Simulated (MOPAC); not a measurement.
# CH4ClGaS (SMILES C[S][GaH][Cl]) at PM6-D3H4

Aim: the vertical ionisation energy of CH4ClGaS at PM6-D3H4, from 2 runs. 

Program for the calculation: MOPAC 23.2.5.

7 further runs of the same task are left out: 1 that didn't finish, 6 set aside as unsound or not needed.

## (1) The molecule

CH4ClGaS has 8 atoms, charge 0, and is taken as a singlet. As SMILES, `C[S][GaH][Cl]`. Geometry: optimised at PM6-D3H4. This is one conformer, not always the lowest.

Bond lengths: C1–S2 1.805 Å, S2–Ga3 2.196 Å, Ga3–Cl4 2.141 Å, C1–H5 1.114 Å, C1–H6 1.117 Å, C1–H7 1.114 Å, Ga3–H8 1.483 Å. Angles: C1–S2–Ga3 107.3°, S2–Ga3–Cl4 116.1°, S2–C1–H5 111.5°, S2–C1–H6 105.7°, S2–C1–H7 111.5°, S2–Ga3–H8 125.0°, Cl4–Ga3–H8 118.9°, H5–C1–H6 109.2°, H5–C1–H7 109.6°, H6–C1–H7 109.2°.

## (2) Vibrational wavenumbers at PM6-D3H4

Input file calc.mop:

```
THERMO(298,398,100) FORCE PM6-D3H4 THREADS=1 AUX(PRECISION=6)
PM6-D3H4 frequencies

C     -0.238549 +1     1.405936 +1    -0.311210 +1
S      0.694688 +1     0.549829 +1     0.975468 +1
Ga     0.455864 +1    -1.606255 +1     0.630835 +1
Cl    -0.751485 +1    -2.165517 +1    -1.045882 +1
H     -1.323865 +1     1.161305 +1    -0.260361 +1
H     -0.098238 +1     2.495802 +1    -0.110698 +1
H      0.151698 +1     1.167461 +1    -1.326713 +1
H      1.062215 +1    -2.672807 +1     1.464073 +1
```

Launch:

```sh
$ mopac calc.mop
```

calc.out:

```text
MOPAC v23.2.5
PM6-D3H4 CALCULATION RESULTS
[...]
           Empirical Formula: C H4 S Ga Cl  =     8 atoms
      MOLECULAR POINT GROUP   :   Cs
[...]
 DIPOLE           X         Y         Z       TOTAL
 POINT-CHG.     0.798    -1.293    -0.001     1.519
 HYBRID        -0.986     0.239     0.000     1.014
 SUM           -0.188    -1.053    -0.001     1.070
          GRADIENT NORM =   0.05616
[...]
          ZERO POINT ENERGY      28.058 KCAL/MOL
[...]
 FREQUENCY            77.18         C 1 -- H 7         +31.1% (678.5%)     23.1%
[...]
 FREQUENCY            95.51         C 1 -- S 2         +27.5% (496.5%)      0.5%
[...]
 FREQUENCY          2385.05         Ga3 -- H 8         +99.9% (100.0%)    100.0%
[...]
 FREQUENCY          2648.34         C 1 -- H 6         +66.0% ( 84.4%)     99.5%
[...]
 FREQUENCY          2650.90         C 1 -- H 7         +49.2% ( 72.9%)     98.0%
[...]
 FREQUENCY          2833.05         C 1 -- H 7         +33.7% ( 54.5%)     98.0%
[...]
   TEMP. (K)   PARTITION FUNCTION   H.O.F.    ENTHALPY  HEAT CAPACITY ENTROPY
                                   KCAL/MOL   CAL/MOLE    CAL/K/MOL  CAL/K/MOL
 298.00  VIB.     0.5116D+02                  2450.4039    14.7377    16.0423
         ROT.     0.2686D+06                   888.2803     2.9808    27.8228
         INT.     0.1374D+08                  3338.6842    17.7185    43.8651
         TRA.     0.1835D+28                  1480.4672     4.9680    40.9891
         TOT.                      -44.621    4819.1513    22.6865    84.8542
 298.00  VIB.     0.5116D+02                  2450.4039    14.7377    16.0423
         ROT.     0.2686D+06                   888.2803     2.9808    27.8228
[...]
           FORCE CONSTANT IN CARTESIAN COORDINATES (Millidynes/A)
    ATOM   CHEMICAL       X               Y               Z
   NUMBER   SYMBOL  FORCE CONSTANT  FORCE CONSTANT  FORCE CONSTANT
      1       C        4.662269        5.854813        5.685916
      2       S        3.935093        3.331946        0.330928
      3      Ga        5.042991        4.214954        0.526885
      4      Cl        1.621826        1.500172        0.044902
      5       H        1.144012        1.312100        2.950930
      6       H        0.926500        3.834864        0.589348
      7       H        1.143116        1.311125        2.952802
      8       H        3.049224        0.501543        0.114996
[...]
 * JOB ENDED NORMALLY *
[...]
```

Wall time 0.14 s (1 thread of Intel Xeon 6975P-C (Granite Rapids), shared host).

## (3) The doublet cation: a single-point energy at PM6-D3H4

Input file run.mop:

```
PM6-D3H4 1SCF DOUBLET CHARGE=1 DISP AUX(PRECISION=6) T=10M THREADS=1
PM6-D3H4 energy

C -0.238549 1 1.405936 1 -0.311210 1
S 0.694688 1 0.549829 1 0.975468 1
Ga 0.455864 1 -1.606255 1 0.630835 1
Cl -0.751485 1 -2.165517 1 -1.045882 1
H -1.323865 1 1.161305 1 -0.260361 1
H -0.098238 1 2.495802 1 -0.110698 1
H 0.151698 1 1.167461 1 -1.326713 1
H 1.062215 1 -2.672807 1 1.464073 1
```

Launch:

```sh
$ mopac run.mop
```

run.out:

```text
MOPAC v23.2.5
PM6-D3H4 CALCULATION RESULTS
[...]
           Empirical Formula: C H4 S Ga Cl  =     8 atoms
      MOLECULAR POINT GROUP   :   Cs
[...]
     SCF FIELD WAS ACHIEVED
[...]
                              SUM =        162.19581 KCAL/MOL = FINAL HEAT OF FORMATION
          TOTAL ENERGY            =       -658.58896 EV
          ELECTRONIC ENERGY       =      -1803.43721 EV
          CORE-CORE REPULSION     =       1144.84825 EV
          COSMO AREA              =        131.47 SQUARE ANGSTROMS
          COSMO VOLUME            =        123.11 CUBIC ANGSTROMS
          IONIZATION POTENTIAL    =         15.103452 EV
          ALPHA SOMO LUMO (EV)    =        -15.268 -6.364
          BETA  SOMO LUMO (EV)    =        -15.103 -8.521
          NO. OF ALPHA ELECTRONS  =         12
          NO. OF BETA  ELECTRONS  =         11
          MOLECULAR WEIGHT        =        153.2906         POINT GROUP:  Cs
[...]
                             CARTESIAN COORDINATES
   1    C       -0.238549000     1.405936000    -0.311210000
   2    S        0.694688000     0.549829000     0.975468000
   3   Ga        0.455864000    -1.606255000     0.630835000
   4   Cl       -0.751485000    -2.165517000    -1.045882000
   5    H       -1.323865000     1.161305000    -0.260361000
   6    H       -0.098238000     2.495802000    -0.110698000
   7    H        0.151698000     1.167461000    -1.326713000
   8    H        1.062215000    -2.672807000     1.464073000
           Empirical Formula: C H4 S Ga Cl  =     8 atoms
      MOLECULAR POINT GROUP   :   Cs
[...]
              NET ATOMIC CHARGES AND DIPOLE CONTRIBUTIONS
  ATOM NO.   TYPE          CHARGE      No. of ELECS.   s-Pop       p-Pop       d-Pop
    1          C          -0.602736        4.6027     1.13131     3.47143
    2          S           0.659450        5.3405     1.89576     3.29611     0.14867
    3         Ga          -0.038482        3.0385     1.32112     1.71736
    4         Cl           0.016233        6.9838     1.99464     4.98647     0.00266
    5          H           0.245370        0.7546     0.75463
    6          H           0.242128        0.7579     0.75787
    7          H           0.245378        0.7546     0.75462
    8          H           0.232659        0.7673     0.76734
 DIPOLE           X         Y         Z       TOTAL
 POINT-CHG.     1.677     5.226     2.357     5.973
 HYBRID        -0.533     0.382    -0.735     0.985
 SUM            1.144     5.608     1.622     5.949
[...]
                    (S**2)  =    0.758345
[...]
 * JOB ENDED NORMALLY *
[...]
```

Wall time 0.04 s (1 thread of Intel Xeon 6975P-C (Granite Rapids), shared host).

## (4) What came out

Level: PM6-D3H4.

| quantity | value |
| --- | --- |
| run 2, PM6-D3H4: heat of formation | -44.6 kcal/mol |
| run 2, PM6-D3H4: lowest harmonic wavenumber | 77 cm⁻¹ |
| run 2, PM6-D3H4: highest harmonic wavenumber | 2833 cm⁻¹ |
| run 2, PM6-D3H4: zero-point energy | 117.4 kJ/mol |
| doublet cation: total energy | -24.20270 Eh |
| doublet cation: HOMO energy (over α and β) | -15.10 eV |
| doublet cation: LUMO energy (over α and β) | -8.52 eV |
| doublet cation: dispersion energy | -2.84 kJ/mol |
| doublet cation: heat of formation | 162.2 kcal/mol |
| doublet cation: ⟨S²⟩ | 0.758 |
| vertical ionisation energy (to the doublet cation) | 8.968 eV |

In words: Removing an electron at fixed nuclei costs 8.97 eV (865 kJ/mol). All 18 modes (run 2, PM6-D3H4) are real, so the shape is a minimum at this level.
